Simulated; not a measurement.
# F on 2H-TaS2 monolayer: molecular dynamics, part 3 of 3

Purpose: to see how the atoms of the slab or sheet move when hot. The start is relaxed first. Runs: 40 steps of 2 fs under a Nosé-Hoover thermostat at 700 K; 150 steps of 2 fs under a Langevin thermostat at 1050 K. The slab cell is 2×2, 1 layer thick, and the adsorbate is set down on it by hand.

DFT PBE+D3(BJ), plane waves, PAW, scalar-relativistic, no spin polarisation. Earlier steps stand in the parts before.

**11. Positions and forces**

Extended XYZ, with forces in eV/Å:

```xyz
13
Lattice="6.680 0.000 0.000 -3.340 5.785 0.000 0.000 0.000 14.150" Properties=species:S:1:pos:R:3:forces:R:3 pbc="T T T" time_fs=38.0 T=667 dE=0.8225
Ta    0.023   -0.282    2.898   -0.179    1.844   -1.243
S     1.768    1.030    4.167   -0.143    0.048   -1.024
S     1.509    0.881    1.293    0.206    0.504   -1.497
Ta   -1.595    2.921    2.525    0.916    0.993   -0.463
S     0.123    4.164    4.007   -0.191   -2.958    1.008
S     0.188    3.697    0.843   -0.536    0.775    0.761
Ta    3.396   -0.043    2.348    0.764    1.038   -0.220
S     4.813    1.126    3.974    0.203   -0.938   -0.203
S     5.268    0.897    1.039   -0.559   -0.029    0.751
Ta    1.752    2.979    2.566    0.712   -0.419    1.337
S     3.635    3.515    4.455   -0.323   -0.280   -2.608
S     3.486    3.925    1.006   -0.557   -0.933    0.610
F    -3.775    5.566    5.011   -0.314    0.354    2.791
13
Lattice="6.680 0.000 0.000 -3.340 5.785 0.000 0.000 0.000 14.150" Properties=species:S:1:pos:R:3:forces:R:3 pbc="T T T" time_fs=76.0 T=1038 dE=0.5192
Ta    0.074   -0.222    2.966   -1.951    2.076    0.066
S     1.699    0.907    4.285    1.224    1.089   -1.191
S     1.334    1.032    1.259    2.187   -1.380   -0.894
Ta   -1.655    2.939    2.600    1.282    0.147   -0.928
S     0.078    4.013    4.013   -0.276   -1.104    0.897
S     0.303    3.852    0.831   -1.216    0.368    1.010
Ta    3.410   -0.003    2.394   -3.104   -0.781   -0.005
S     4.757    0.982    4.015    1.188    0.477    0.923
S     5.180    0.937    1.234    0.961    0.321   -1.644
Ta    1.735    2.930    2.624   -0.221   -0.199    0.564
S     3.455    3.480    4.246   -0.424    0.397    0.816
S     3.402    3.959    1.104    0.304   -0.983   -0.059
F    -3.710    5.632    5.200    0.046   -0.428    0.449
13
Lattice="6.680 0.000 0.000 -3.340 5.785 0.000 0.000 0.000 14.150" Properties=species:S:1:pos:R:3:forces:R:3 pbc="T T T" time_fs=112.0 T=1180 dE=1.3039
Ta    0.042   -0.212    2.996   -0.634    3.100    1.937
S     1.872    1.054    4.253   -1.249   -1.871   -0.194
S     1.623    1.154    1.044    0.405   -1.072    1.072
Ta   -1.596    2.854    2.582    0.844    0.411    1.744
S     0.016    3.911    4.156   -0.200   -0.219   -0.538
S    -0.031    4.101    0.859   -0.198   -1.620    0.838
Ta    3.329    0.022    2.492    0.294    0.532    1.039
S     4.686    1.032    4.396    0.535    0.674   -2.826
S     5.239    0.953    1.159   -0.249   -1.068    0.848
Ta    1.776    2.885    2.754   -3.632   -0.147   -0.521
S     3.376    3.487    4.298    1.547    1.306    0.944
S     3.296    3.865    1.356    1.414    0.598   -3.153
F    -3.802    5.726    5.326    1.124   -0.624   -1.190
13
Lattice="6.680 0.000 0.000 -3.340 5.785 0.000 0.000 0.000 14.150" Properties=species:S:1:pos:R:3:forces:R:3 pbc="T T T" time_fs=150.0 T=1951 dE=1.3954
Ta   -0.023   -0.042    3.030    0.775   -0.206   -2.071
S     1.822    0.980    4.333   -0.367   -0.205    0.165
S     1.859    1.084    1.080   -0.932   -0.520    0.811
Ta   -1.592    2.869    2.531   -0.273    5.330   -5.630
S    -0.152    3.788    4.239    1.107    1.149   -0.531
S     0.198    4.071    0.910   -1.155   -1.274    2.135
Ta    3.312    0.046    2.681    0.915   -1.635   -1.061
S     4.905    1.370    3.960   -0.760   -5.385    5.332
S     5.254    0.742    1.164   -0.855    1.485    0.305
Ta    1.619    2.818    2.779   -0.848    1.135   -1.043
S     3.309    3.645    4.215    0.766   -0.806   -0.120
S     3.134    3.909    1.244    2.030    0.149    0.346
F    -3.712    5.618    5.202   -0.403    0.782    1.363
13
Lattice="6.680 0.000 0.000 -3.340 5.785 0.000 0.000 0.000 14.150" Properties=species:S:1:pos:R:3:forces:R:3 pbc="T T T" time_fs=188.0 T=1151 dE=0.2891
Ta    0.039   -0.035    2.889   -0.269    0.770    1.347
S     1.774    0.957    4.348    0.671   -0.507   -0.002
S     1.729    1.023    1.113   -0.667   -0.903    0.559
Ta   -1.655    2.868    2.444   -2.575    0.566    3.482
S    -0.227    3.851    4.165    0.998   -0.536    0.474
S    -0.072    3.805    1.129    1.954    1.022   -1.683
Ta    3.333    0.000    2.655   -0.478   -0.012    0.436
S     4.908    0.902    4.241   -0.962    1.501   -1.203
S     5.145    0.936    1.216   -0.409   -1.981   -1.477
Ta    1.569    2.724    2.829   -0.524    1.764   -0.959
S     3.313    3.712    4.143    0.522   -1.634    0.077
S     3.109    3.895    1.210    0.957   -0.196    0.021
F    -3.522    5.639    5.345    0.781    0.147   -1.075
13
Lattice="6.680 0.000 0.000 -3.340 5.785 0.000 0.000 0.000 14.150" Properties=species:S:1:pos:R:3:forces:R:3 pbc="T T T" time_fs=224.0 T=910 dE=-0.1145
Ta    0.087   -0.057    2.860   -1.629   -0.930    1.485
S     1.877    0.970    4.284    0.965   -0.334    0.260
S     1.509    0.770    1.160    1.631    0.922   -0.452
Ta   -1.696    2.977    2.513    0.569   -2.036    0.732
S    -0.117    3.793    4.286    0.529   -0.422   -1.103
S     0.059    3.803    1.073    0.068   -0.049   -0.093
Ta    3.326   -0.099    2.671   -0.834   -0.754   -1.232
S     4.893    0.912    4.073    0.749    1.232    0.512
S     5.069    0.881    1.040   -0.416    0.360    1.568
Ta    1.596    2.646    2.754   -0.752    2.290   -1.366
S     3.288    3.492    4.193    0.532    1.504    0.029
S     3.265    3.965    1.165   -0.488   -1.172   -0.090
F    -3.068    5.755    5.196   -0.923   -0.611   -0.249
13
Lattice="6.680 0.000 0.000 -3.340 5.785 0.000 0.000 0.000 14.150" Properties=species:S:1:pos:R:3:forces:R:3 pbc="T T T" time_fs=262.0 T=678 dE=0.6533
Ta    0.085   -0.093    2.861   -0.759   -0.623   -2.405
S     2.004    0.879    4.317   -1.085    0.222   -0.784
S     1.538    0.715    1.108    1.053    0.609    0.311
Ta   -1.751    2.991    2.583    2.360   -0.475   -1.646
S    -0.042    3.769    4.180    0.629    0.082   -0.038
S     0.096    3.818    1.046   -0.574   -0.598    0.099
Ta    3.468   -0.045    2.630   -2.749   -1.957   -0.785
S     4.949    1.131    3.966    1.229   -1.217    2.565
S     4.889    0.837    1.020    1.680    1.172   -0.057
Ta    1.546    2.606    2.655    1.238    1.842    0.151
S     3.298    3.508    4.178   -1.258   -0.809   -0.874
S     3.315    3.810    1.098   -1.456    0.489    0.279
F    -3.297    5.441    5.005   -0.307    1.263    3.189
13
Lattice="6.680 0.000 0.000 -3.340 5.785 0.000 0.000 0.000 14.150" Properties=species:S:1:pos:R:3:forces:R:3 pbc="T T T" time_fs=300.0 T=1229 dE=0.1802
Ta    0.086   -0.097    2.789   -0.082   -1.029    1.587
S     1.918    0.891    4.213    0.752    0.001   -1.030
S     1.562    0.683    1.056    1.194    0.485   -0.877
Ta   -1.718    2.944    2.563    0.122   -0.803    2.347
S     0.041    3.800    4.066   -0.201    0.095    0.306
S    -0.068    3.820    1.129    0.935   -0.135   -2.274
Ta    3.474   -0.025    2.501   -0.940    0.234    1.697
S     5.049    0.953    4.170   -0.948    0.703   -0.741
S     5.290    1.018    1.197   -1.358   -1.020   -1.492
Ta    1.622    2.593    2.551   -1.474    0.674    0.526
S     3.143    3.530    4.078    0.982   -0.277    0.238
S     3.131    3.773    1.183    1.012    0.774   -1.746
F    -3.082    5.434    5.041    0.005    0.297    1.456
```

Reading of run 2. Against a set 1050 K the second half averages 1135 K with a spread of 230 K (in equilibrium 13 atoms would scatter by about 238 K, over a far longer run). The cutoff lies far under the datasets' advice, so the forces are not those of the functional. No atom gets farther than 0.65 Å from its start, with the drift of the whole removed, against a typical distance of 2.4 Å between sites at the start.

**12. Results**

What follows sums up all 3 parts.

| quantity | value |
| --- | --- |
| relaxation of the start | 7 moves, 2.382 eV lower |
| run 1: length | 40 steps of 2 fs |
| run 1: temperature, first and last step | 700 and 313 K |
| run 1: temperature, second half | mean 414 K, from 251 to 603 K |
| run 1: potential energy, second half | +60 meV/atom from this run's first step |
| run 1: largest change of the conserved energy | 0.27 meV/atom |
| run 1: mean square displacement, second half | F 0.124, S 0.018, Ta 0.012 Å² |
| run 2: length | 150 steps of 2 fs |
| run 2: temperature, first and last step | 969 and 1229 K |
| run 2: temperature, second half | mean 1135 K, from 607 to 1951 K |
| run 2: potential energy, second half | +31 meV/atom from this run's first step |
| run 2: mean square displacement, second half | F 0.233, S 0.055, Ta 0.036 Å² |

What this shows: Mean temperatures of the second halves: 414 K, 1135 K. In the last run: no atom gets farther than 0.65 Å from its start, with the drift of the whole removed, against a typical distance of 2.4 Å between sites at the start. A run of 300 fs with 13 atoms shows the motion but fixes no equilibrium value. The cell holds an odd number of electrons and spin is off, so an unpaired electron is smeared over both spins. The settings are cheap ones for dynamics (low accuracy level or one k-point).

Wall-clock times with 13 atoms in the input: PBE-D3(BJ) relaxation, 74 s; PBE-D3(BJ) dynamics run (2 runs), 5.6 to 14 min each. They ran on one thread (processor not recorded). Launch command: `dft run input.yaml --threads 1 --pin off --max-ram 3072MiB --backend cpu --events-out ev --progress --plain --runs-dir out`. Each time covers all that its run computed. The program was a development build.
